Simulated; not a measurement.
# Iron, beta-Sn type under PBE: ground state and equation of state, part 2 of 2

Aim: take iron in the beta-Sn type structure, relax it, solve it on a dense k-mesh, switch on spin-orbit coupling, then scale the cell to 7 volumes from 88 to 112 % of the relaxed one and try a fit of the equation of state. The k-meshes are 14×14×10 for the relaxation; 25×25×24 for the dense run; 15×15×15 for spin-orbit coupling; 17×17×16 for the volumes.

DFT, PBE, plane waves (420 eV) with PAW, scalar-relativistic. The steps go on from the part before.

## 3. Dense single point

File input.yaml:

```yaml
crystal:
  lattice:
    - [-2.8458761552, 2.8449748587, 1.2150264377]
    - [2.8449748587, -2.8458761552, 1.2150264377]
    - [1.5136116328, 1.5136116328, -1.2166771637]
  atoms:
    - { symbol: Fe, position: [0.9999830526, 1.69474e-05, 0.0] }
    - { symbol: Fe, position: [0.7500169474, 0.2499830526, 0.5] }
hamiltonian:
  xc: pbe
  pseudopotentials:
    kind: paw
    paw:
      Fe: "pseudopotentials/Fe.paw"
basis:
  ecutwfc: 420
  fft_grid_basis: typed
kpoints:
  mp_grid: { grid: [25, 25, 24], shift: [0, 0, 0] }
magnetization:
  spin_polarized: false
scf:
  occupations: { method: fermi_dirac, width: 0.1 }
```

The run is started by

```console
dft run input.yaml --threads 1 --pin off --max-ram 3584MiB --backend cpu --events-out ev --progress --plain --runs-dir out
```

Log, cut to the lines that bear on the results:

```text
[...]
Pseudopotentials: kind: paw
Pseudopotential: Fe, paw, valence charge 16, recommended cutoff 420 eV (normal), <dir>
Functional definition: PBE
[...]
Crystal: 2 atoms, lattice volume = 20.926 Å³
Basis set: ecut = 420 eV, 395 PW (Γ)
Bands: 20, of which v1, the nominal top of the filled ones, is band 16 counted from 1 (15 counted from 0)
Symmetry: 4 space group operations
[...]
k-points: 3913 of 15000
[...]
SCF iter   1: F=—  HF=-8960.427940 eV  |F-HF|=—  |Δ(HF+E_count)|=         —  Δρ=6.65e-3  dr2=1.76e-3  ethr=1.77e-3  ⟨swp⟩=3.9  Hψ=291362  notcnv=0
[...]
SCF iter   6: F=-8960.428387 eV  HF=-8960.428387 eV  |F-HF|=1.59e-9  |Δ(HF+E_count)|=   5.15e-8  Δρ=5.13e-6  dr2=2.44e-9  ethr=2.75e-10  ⟨swp⟩=1.6  Hψ=220917  notcnv=0
[...]
SCF converged after 6 iterations
Free energy (F): -8960.428387 eV
[...]
E sigma→0 (E₀):  -8960.364511 eV
Entropy (-TS):   -0.127753 eV (-63.877 meV/atom)
Fermi energy:    20.450566 eV
[...]
```

It took 2 min on 1 thread of Intel Xeon Platinum 8259CL at 2.50GHz (Skylake/Cascade Lake), shared host; peak memory 1.7 GiB.

## 4. Spin-orbit coupling switched on

input.yaml, as its differences from that of step 3:

```diff
@@ -11,3 +11,3 @@
   pseudopotentials:
-    kind: paw
+    kind: paw_fr
     paw:
@@ -18,5 +18,6 @@
 kpoints:
-  mp_grid: { grid: [25, 25, 24], shift: [0, 0, 0] }
+  mp_grid: { grid: [15, 15, 15], shift: [0, 0, 0] }
 magnetization:
-  spin_polarized: false
+  noncollinear: true
+  spin_orbit: true
 scf:
```

The run is started by

```console
dft run input.yaml --threads 1 --pin off --max-ram 3584MiB --backend cpu --events-out ev --progress --plain --runs-dir out
```

Log, cut to the lines that bear on the results:

```text
[...]
Pseudopotentials: kind: paw_fr
Pseudopotential: Fe, paw_fr, valence charge 16, recommended cutoff 420 eV (normal), <dir>
[... 1 set-up line as earlier in the session ...]
[...]
non-collinear run that drives no moment, with spin-orbit: no starting moment large enough to seed its density (crystal.atoms[].spin), no starting occupations that ask for one, no magnetisation constraint and no magnetic field, so the semilocal B_xc is pinned to zero
[...]
SCF converged after 8 iterations
Magnetization: |M| = 0.0000 μB,  M = (+0.0000, +0.0000, +0.0000) μB
Absolute magnetization: 0.0000 μB (∫|m|)
  site 0: m = (+0.0000, +0.0000, +0.0000) μB, |m| = 0.0000 μB  (R = 0.97 Å)
  site 1: m = (+0.0000, +0.0000, +0.0000) μB, |m| = 0.0000 μB  (R = 0.97 Å)
Free energy (F): -8960.829476 eV
[...]
E sigma→0 (E₀):  -8960.765118 eV
Entropy (-TS):   -0.128717 eV (-64.358 meV/atom)
Fermi energy:    20.451096 eV
[...]
```

Wall time 2.8 min (1 thread of Intel Xeon Platinum 8259CL at 2.50GHz (Skylake/Cascade Lake), shared host); peak memory 1.4 GiB.

With and without spin-orbit coupling:

|  | scalar-relativistic | with spin-orbit coupling |
| --- | --- | --- |
| k-mesh | 25×25×24 | 15×15×15 |
| gap on the mesh | none (levels filled in part) | none (levels filled in part) |

The meshes differ, so small differences between the columns need not come from spin-orbit coupling.

## 5. The cell scaled to 88 % of its volume

File input.yaml:

```yaml
crystal:
  lattice:
    - [-2.7271575041, 2.7262938062, 1.1643403601]
    - [2.7262938062, -2.7271575041, 1.1643403601]
    - [1.4504697667, 1.4504697667, -1.1659222244]
  atoms:
    - { symbol: Fe, position: [0.9999830526, 1.69474e-05, 0.0] }
    - { symbol: Fe, position: [0.7500169474, 0.2499830526, 0.5] }
hamiltonian:
  xc: pbe
  pseudopotentials:
    kind: paw
    paw:
      Fe: "pseudopotentials/Fe.paw"
basis:
  ecutwfc: 420
  fft_grid_basis: typed
kpoints:
  mp_grid: { grid: [17, 17, 16], shift: [0, 0, 0] }
magnetization:
  spin_polarized: false
scf:
  occupations: { method: fermi_dirac, width: 0.1 }
  lower_state_search: "off"
output:
  stress: true
  write_density: true
  write_potential: true
  elf: true
  volumetric_format: npy
```

The run is started by

```console
dft run input.yaml --threads 1 --pin off --max-ram 3584MiB --backend cpu --events-out ev --progress --plain --runs-dir out
```

Log:

```text
[... 8 set-up lines as earlier in the session ...]
Crystal: 2 atoms, lattice volume = 18.415 Å³
Basis set: ecut = 420 eV, 361 PW (Γ)
Bands: 20, of which v1, the nominal top of the filled ones, is band 16 counted from 1 (15 counted from 0)
[... 1 set-up line as earlier in the session ...]
Space group: C2/c (ITA 15), of the structure as read, at distance tolerance 2.6e-5 Å
k-points: 1233 of 4624
[... 6 set-up lines as earlier in the session ...]
SCF iter   1: F=—  HF=-8960.105618 eV  |F-HF|=—  |Δ(HF+E_count)|=         —  Δρ=8.70e-3  dr2=3.56e-3  ethr=1.77e-3  ⟨swp⟩=4.3  Hψ=93026  notcnv=0
preconditioner: auto → none  [metal: Δε(μ)=0.001 eV  Ē_g=5.042 eV  σ=0.100 eV  W_gap=0.00  n_scr=2 (ndim 8)  ℏωp=34.6 eV  f_vac=0.000  D(μ)=3.24/eV (n_scr^D=54)  sad-step TF]
SCF iter   2: F=—  HF=-8960.105280 eV  |F-HF|=—  |Δ(HF+E_count)|=   3.38e-4  Δρ=4.33e-3  dr2=7.57e-4  ethr=1.11e-5  ⟨swp⟩=2.0  Hψ=44860  notcnv=0
SCF iter   3: F=—  HF=-8960.105386 eV  |F-HF|=—  |Δ(HF+E_count)|=   1.06e-4  Δρ=9.16e-4  dr2=5.64e-5  ethr=2.37e-6  ⟨swp⟩=2.0  Hψ=41275  notcnv=0
SCF iter   4: F=—  HF=-8960.105381 eV  |F-HF|=—  |Δ(HF+E_count)|=   5.04e-6  Δρ=1.51e-4  dr2=1.59e-6  ethr=1.76e-7  ⟨swp⟩=2.0  Hψ=34172  notcnv=0
SCF iter   5: F=—  HF=-8960.105381 eV  |F-HF|=—  |Δ(HF+E_count)|=   2.39e-7  Δρ=4.35e-5  dr2=1.18e-7  ethr=4.97e-9  ⟨swp⟩=2.0  Hψ=35268  notcnv=0
SCF iter   6: F=-8960.105382 eV  HF=-8960.105382 eV  |F-HF|=1.38e-8  |Δ(HF+E_count)|=   7.95e-8  Δρ=1.44e-5  dr2=1.61e-8  ethr=3.13e-10  ⟨swp⟩=8.7  Hψ=179851  notcnv=0
SCF 1 converged in 6 iterations: F = -8960.105382 eV  dr2 = 1.61e-8
SCF converged after 6 iterations
Free energy (F): -8960.105382 eV
Harris-Foulkes:  -8960.105382 eV  (|F-HF|=1.38e-8)
Internal energy: -8959.998516 eV  (E = F + TS)
E sigma→0 (E₀):  -8960.051949 eV
Entropy (-TS):   -0.106866 eV (-53.433 meV/atom)
Fermi energy:    23.798113 eV
--- Per-component energies (eV) ---
  E_band       = -271.478778
  E_kinetic    = 720.018158
  E_local      = -3612.894750  (includes V_loc(G=0)·N_el)
  E_nonlocal   = 426.742722
  E_hartree    = 1548.841121
  E_xc         = -241.664829
  E_vxc        = -311.635063  (∫ρ·V_xc dr)
  E_paw        = -2728.102265  (= ΣΔE_a)
  E_vpaw       = -591.391849  (= ΣTr[D̂ρ^β])
  E_aug_tail   = 0.001454  (compensation charges beyond the density's cutoff)
  E_ewald      = -5072.940126
  E_smearing   = -0.106866  (= −TS)
  E_closure    = 0.000000  (closes the sum)
  Σ components = -8960.105382   (vs F -8960.105382, Δ=0.00e0)
--- Stress (GPa, compression-positive) ---
       47.306235      -0.629311       0.197402
       -0.629311      47.306235       0.197402
        0.197401       0.197401      44.761698
  P = ⅓ Tr σ = 46.4581 GPa (464.581 kbar)
--- Band table (eV; the first three rows and the last of 1233) ---
  k-point 0: bands = ["-63.5503", "-63.3454", "-30.0288", "-29.2320", "-29.1344", "-29.1277", "-29.0677", "-29.0561", "14.1861", "18.3121", "21.3033", "21.7859", "22.2992", "22.3068", "22.6698", "22.7084", "23.8040", "23.8761", "23.9410", "25.0395"]
  k-point 1: bands = ["-63.5438", "-63.3429", "-30.0167", "-29.2552", "-29.1466", "-29.1326", "-29.0949", "-29.0552", "14.3478", "18.4371", "21.2867", "21.6735", "22.3881", "22.3948", "22.5910", "22.6868", "23.1574", "23.8819", "23.9569", "25.8341"]
  k-point 2: bands = ["-63.5252", "-63.3361", "-29.9814", "-29.3213", "-29.1778", "-29.1722", "-29.1464", "-29.0572", "14.8200", "18.7913", "21.1957", "21.3730", "22.2618", "22.3521", "22.6608", "22.6656", "22.7037", "23.8883", "23.9885", "27.1560"]
  k-point 1232: bands = ["-63.3301", "-63.3301", "-29.9663", "-29.9663", "-29.2858", "-29.2858", "-29.2659", "-29.2659", "18.1216", "18.1216", "19.9871", "19.9871", "23.3757", "23.3757", "24.9104", "24.9104", "25.0753", "25.0753", "25.4864", "25.4864"]
```

Wall time 57 s (1 thread of Intel Xeon Platinum 8259CL at 2.50GHz (Skylake/Cascade Lake), shared host); peak memory 0.84 GiB.

Axes a, b and c in the maps are those of this run's conventional cell (a, b, c = 2.329, 4.101, 7.712 Å).

Density in a lattice plane of the grid's cell (edges 2.33 and 7.71 Å, at 0.000 of the third edge), which holds Fe.

Ten even steps from '0' (0.31 e/Å³) to '9' (35.56 e/Å³):
```
32000002
00000000
00000000
00000000
00000000
00000000
00000000
00000000
00023200
00159510
00023200
00000000
00000000
00000000
00000000
00000000
00000000
00000000
32000002
95100015
```
Columns run along the first of these edges and rows up along the second, over one cell in 8 and 20 even steps from the bottom left corner. Atoms in the plane (fractional): Fe at (1.00, 1.00), Fe at (0.50, 0.50).

ELF in the same plane.

Ten even steps from '0' (0.17) to '9' (0.90):
```
65101015
10012100
11222221
21011101
11001001
11012101
22211122
21001001
10156510
10389830
10156510
21001001
22211122
11012101
10011100
21011101
11222221
10012100
65101015
98301038
```
Columns run along the first of these edges and rows up along the second, over one cell in 8 and 20 even steps from the bottom left corner. Atoms in the plane (fractional): Fe at (1.00, 1.00), Fe at (0.50, 0.50).

Both are smooth fields of the valence electrons: close to the nuclei they are not physical.

## 6. The cell scaled to 92 % of its volume

input.yaml, as its differences from that of step 5:

```diff
@@ -2,5 +2,5 @@
   lattice:
-    - [-2.7271575041, 2.7262938062, 1.1643403601]
-    - [2.7262938062, -2.7271575041, 1.1643403601]
-    - [1.4504697667, 1.4504697667, -1.1659222244]
+    - [-2.7678673493, 2.7669907585, 1.1817211369]
+    - [2.7669907585, -2.7678673493, 1.1817211369]
+    - [1.4721217613, 1.4721217613, -1.1833266146]
   atoms:
@@ -26,5 +26 @@
   stress: true
-  write_density: true
-  write_potential: true
-  elf: true
-  volumetric_format: npy
```

The run is started by

```console
dft run input.yaml --threads 1 --pin off --max-ram 3584MiB --backend cpu --events-out ev --progress --plain --runs-dir out
```

Log, cut to the lines that bear on the results:

```text
[...]
[... 3 set-up lines as earlier in the session ...]
[...]
Crystal: 2 atoms, lattice volume = 19.252 Å³
Basis set: ecut = 420 eV, 363 PW (Γ)
Bands: 20, of which v1, the nominal top of the filled ones, is band 16 counted from 1 (15 counted from 0)
[... 1 set-up line as earlier in the session ...]
[...]
SCF converged after 6 iterations
Free energy (F): -8960.296344 eV
[...]
E sigma→0 (E₀):  -8960.239481 eV
Entropy (-TS):   -0.113727 eV (-56.863 meV/atom)
Fermi energy:    22.587538 eV
[...]
--- Stress (GPa, compression-positive) ---
       27.835058      -0.458007       0.172670
       -0.458007      27.835058       0.172670
        0.172670       0.172670      26.452481
  P = ⅓ Tr σ = 27.3742 GPa (273.742 kbar)
```

Wall time 41 s (1 thread of Intel Xeon Platinum 8259CL at 2.50GHz (Skylake/Cascade Lake), shared host); peak memory 0.85 GiB.

## 7. The cell scaled to 96 % of its volume

input.yaml, as its differences from that of step 6:

```diff
@@ -2,5 +2,5 @@
   lattice:
-    - [-2.7678673493, 2.7669907585, 1.1817211369]
-    - [2.7669907585, -2.7678673493, 1.1817211369]
-    - [1.4721217613, 1.4721217613, -1.1833266146]
+    - [-2.8074136544, 2.8065245391, 1.1986051485]
+    - [2.8065245391, -2.8074136544, 1.1986051485]
+    - [1.4931549139, 1.4931549139, -1.2002335647]
   atoms:
```

The run is started by

```console
dft run input.yaml --threads 1 --pin off --max-ram 3584MiB --backend cpu --events-out ev --progress --plain --runs-dir out
```

Log, cut to the lines that bear on the results:

```text
[...]
[... 3 set-up lines as earlier in the session ...]
[...]
Crystal: 2 atoms, lattice volume = 20.089 Å³
Basis set: ecut = 420 eV, 375 PW (Γ)
Bands: 20, of which v1, the nominal top of the filled ones, is band 16 counted from 1 (15 counted from 0)
[... 1 set-up line as earlier in the session ...]
[...]
SCF converged after 6 iterations
Free energy (F): -8960.398030 eV
[...]
E sigma→0 (E₀):  -8960.337667 eV
Entropy (-TS):   -0.120728 eV (-60.364 meV/atom)
Fermi energy:    21.475677 eV
[...]
--- Stress (GPa, compression-positive) ---
       12.274813      -0.315798       0.151115
       -0.315798      12.274813       0.151115
        0.151115       0.151115      11.848762
  P = ⅓ Tr σ = 12.1328 GPa (121.328 kbar)
```

Run time: 49 s. Hardware: 1 thread of Intel Xeon Platinum 8259CL at 2.50GHz (Skylake/Cascade Lake), shared host; peak memory 0.86 GiB.

## 8. The cell scaled to 100 % of its volume

input.yaml, as its differences from that of step 7:

```diff
@@ -2,5 +2,5 @@
   lattice:
-    - [-2.8074136544, 2.8065245391, 1.1986051485]
-    - [2.8065245391, -2.8074136544, 1.1986051485]
-    - [1.4931549139, 1.4931549139, -1.2002335647]
+    - [-2.8458761552, 2.8449748587, 1.2150264377]
+    - [2.8449748587, -2.8458761552, 1.2150264377]
+    - [1.5136116328, 1.5136116328, -1.2166771637]
   atoms:
@@ -26 +26,5 @@
   stress: true
+  write_density: true
+  write_potential: true
+  elf: true
+  volumetric_format: npy
```

The run is started by

```console
dft run input.yaml --threads 1 --pin off --max-ram 3584MiB --backend cpu --events-out ev --progress --plain --runs-dir out
```

Log, cut to the lines that bear on the results:

```text
[...]
[... 3 set-up lines as earlier in the session ...]
[...]
Crystal: 2 atoms, lattice volume = 20.926 Å³
Basis set: ecut = 420 eV, 395 PW (Γ)
Bands: 20, of which v1, the nominal top of the filled ones, is band 16 counted from 1 (15 counted from 0)
[... 1 set-up line as earlier in the session ...]
[...]
--- Stress (GPa, compression-positive) ---
       -0.172924      -0.196102       0.132033
       -0.196102      -0.172924       0.132033
        0.132033       0.132033       0.190109
  P = ⅓ Tr σ = -0.0519 GPa (-0.519 kbar)
--- Band table (eV; the first three rows and the last of 1233) ---
  k-point 0: bands = ["-66.6874", "-66.5651", "-33.0254", "-32.4991", "-32.4367", "-32.4317", "-32.3876", "-32.3816", "11.5615", "15.7083", "18.3701", "18.7802", "19.2069", "19.2185", "19.5089", "19.5489", "20.4391", "20.5163", "20.5730", "21.4802"]
[...]
```

Run time: 64 s. Hardware: 1 thread of Intel Xeon Platinum 8259CL at 2.50GHz (Skylake/Cascade Lake), shared host; peak memory 0.87 GiB.

## 9. The cell scaled to 104 % of its volume

input.yaml, as its differences from that of step 8:

```diff
@@ -2,5 +2,5 @@
   lattice:
-    - [-2.8458761552, 2.8449748587, 1.2150264377]
-    - [2.8449748587, -2.8458761552, 1.2150264377]
-    - [1.5136116328, 1.5136116328, -1.2166771637]
+    - [-2.8833261887, 2.8824130318, 1.2310154612]
+    - [2.8824130318, -2.8833261887, 1.2310154612]
+    - [1.5335298595, 1.5335298595, -1.2326879099]
   atoms:
@@ -26,5 +26 @@
   stress: true
-  write_density: true
-  write_potential: true
-  elf: true
-  volumetric_format: npy
```

The run is started by

```console
dft run input.yaml --threads 1 --pin off --max-ram 3584MiB --backend cpu --events-out ev --progress --plain --runs-dir out
```

Log, cut to the lines that bear on the results:

```text
[...]
[... 3 set-up lines as earlier in the session ...]
[...]
Crystal: 2 atoms, lattice volume = 21.763 Å³
Basis set: ecut = 420 eV, 419 PW (Γ)
Bands: 20, of which v1, the nominal top of the filled ones, is band 16 counted from 1 (15 counted from 0)
[... 1 set-up line as earlier in the session ...]
[...]
SCF converged after 6 iterations
Free energy (F): -8960.401694 eV
[...]
E sigma→0 (E₀):  -8960.334106 eV
Entropy (-TS):   -0.135178 eV (-67.589 meV/atom)
Fermi energy:    19.504068 eV
[...]
--- Stress (GPa, compression-positive) ---
      -10.127258      -0.095136       0.115488
       -0.095136     -10.127258       0.115488
        0.115488       0.115488      -9.116363
  P = ⅓ Tr σ = -9.7903 GPa (-97.903 kbar)
```

Wall time 43 s (1 thread of Intel Xeon Platinum 8259CL at 2.50GHz (Skylake/Cascade Lake), shared host); peak memory 0.87 GiB.

## 10. The cell scaled to 108 % of its volume

input.yaml, as its differences from that of step 9:

```diff
@@ -2,5 +2,5 @@
   lattice:
-    - [-2.8833261887, 2.8824130318, 1.2310154612]
-    - [2.8824130318, -2.8833261887, 1.2310154612]
-    - [1.5335298595, 1.5335298595, -1.2326879099]
+    - [-2.9198278635, 2.9189031464, 1.2465995898]
+    - [2.9189031464, -2.9198278635, 1.2465995898]
+    - [1.5529436908, 1.5529436908, -1.2482932109]
   atoms:
```

The run is started by

```console
dft run input.yaml --threads 1 --pin off --max-ram 3584MiB --backend cpu --events-out ev --progress --plain --runs-dir out
```

Log, cut to the lines that bear on the results:

```text
[...]
[... 3 set-up lines as earlier in the session ...]
[...]
Crystal: 2 atoms, lattice volume = 22.600 Å³
Basis set: ecut = 420 eV, 443 PW (Γ)
Bands: 20, of which v1, the nominal top of the filled ones, is band 16 counted from 1 (15 counted from 0)
[... 1 set-up line as earlier in the session ...]
[...]
SCF converged after 6 iterations
Free energy (F): -8960.329459 eV
[...]
E sigma→0 (E₀):  -8960.258137 eV
Entropy (-TS):   -0.142644 eV (-71.322 meV/atom)
Fermi energy:    18.626243 eV
[...]
--- Stress (GPa, compression-positive) ---
      -18.073960      -0.010079       0.101101
       -0.010079     -18.073960       0.101101
        0.101101       0.101101     -16.533262
  P = ⅓ Tr σ = -17.5604 GPa (-175.604 kbar)
```

Run time: 49 s. Hardware: 1 thread of Intel Xeon Platinum 8259CL at 2.50GHz (Skylake/Cascade Lake), shared host; peak memory 0.9 GiB.

## 11. The cell scaled to 112 % of its volume

input.yaml, as its differences from that of step 10:

```diff
@@ -2,5 +2,5 @@
   lattice:
-    - [-2.9198278635, 2.9189031464, 1.2465995898]
-    - [2.9189031464, -2.9198278635, 1.2465995898]
-    - [1.5529436908, 1.5529436908, -1.2482932109]
+    - [-2.9554390301, 2.9545030348, 1.2618035223]
+    - [2.9545030348, -2.9554390301, 1.2618035223]
+    - [1.5718838952, 1.5718838952, -1.2635177993]
   atoms:
@@ -26 +26,5 @@
   stress: true
+  write_density: true
+  write_potential: true
+  elf: true
+  volumetric_format: npy
```

The run is started by

```console
dft run input.yaml --threads 1 --pin off --max-ram 3584MiB --backend cpu --events-out ev --progress --plain --runs-dir out
```

Log, cut to the lines that bear on the results:

```text
[...]
[... 3 set-up lines as earlier in the session ...]
[...]
Crystal: 2 atoms, lattice volume = 23.437 Å³
Basis set: ecut = 420 eV, 467 PW (Γ)
Bands: 20, of which v1, the nominal top of the filled ones, is band 16 counted from 1 (15 counted from 0)
[... 1 set-up line as earlier in the session ...]
[...]
SCF converged after 6 iterations
Free energy (F): -8960.220935 eV
[...]
E sigma→0 (E₀):  -8960.145793 eV
Entropy (-TS):   -0.150284 eV (-75.142 meV/atom)
Fermi energy:    17.810386 eV
[...]
--- Stress (GPa, compression-positive) ---
      -24.396501       0.061293       0.088487
        0.061293     -24.396501       0.088487
        0.088487       0.088487     -22.426461
  P = ⅓ Tr σ = -23.7398 GPa (-237.398 kbar)
--- Band table (eV; the first three rows and the last of 1233) ---
[... band rows left out ...]
[...]
```

It took 87 s on 1 thread of Intel Xeon Platinum 8259CL at 2.50GHz (Skylake/Cascade Lake), shared host; peak memory 0.98 GiB.

## 12. The equation of state

All volumes keep the relaxed shape and fractional coordinates.

| V (Å³/atom) | E − E₀ (meV/atom) | P from the stress (GPa) | P from the fit (GPa) |
| --- | --- | --- | --- |
| 9.207 | 156.3 | 46.46 | 45.86 |
| 9.626 | 62.5 | 27.37 | 26.70 |
| 10.044 | 13.4 | 12.13 | 11.44 |
| 10.463 | 0.0 | -0.05 | -0.74 |
| 10.881 | 15.2 | -9.79 | -10.49 |
| 11.300 | 53.2 | -17.56 | -18.29 |
| 11.718 | 109.4 | -23.74 | -24.52 |

A third-order Birch-Murnaghan fit gives V₀ = 10.434 Å³/atom, B₀ = 275 GPa and B₀′ = 4.6; it misses no point by more than 0.03 meV/atom.

The fit is made to E(σ → 0), while the stress belongs to the free energy F; that is one source of the offset between the two pressures.

## 13. What came out

This closing draws on all 2 parts.

| quantity | value |
| --- | --- |
| space group (spins left aside) | Fddd (No. 70) |
| conventional cell | a = 2.430 Å, b = 4.280 Å, c = 8.048 Å |
| volume | 10.463 Å³/atom |
| shortest distance | 2.358 Å |
| gap on the mesh | none (levels filled in part) |
| relative to bcc, ferromagnetic | +303 meV/atom |
| V₀, B₀, B₀′ | 10.434 Å³/atom, 275 GPa, 4.6 |

In words: The relaxation shrank the cell by 15.4 % in volume. The cell has left its prototype: it ends as Fddd. What follows belongs to that structure, not to the type named at the start. The mesh has less symmetry than the lattice, which may have let the distortion in. It lies 303 meV/atom above the element's reference form at the same level (bcc, ferromagnetic, from a run of its own); part of this is magnetic energy, as this run has no moments. No gap shows: it is a metal or semimetal at this level. The total energy of the spin-orbit run lies -0.20 eV/atom from the scalar one, but the two kinds of run don't share a zero of energy: only differences within one kind count. The fitted modulus is 275 GPa; letting shape and positions relax at each volume could only lower it.
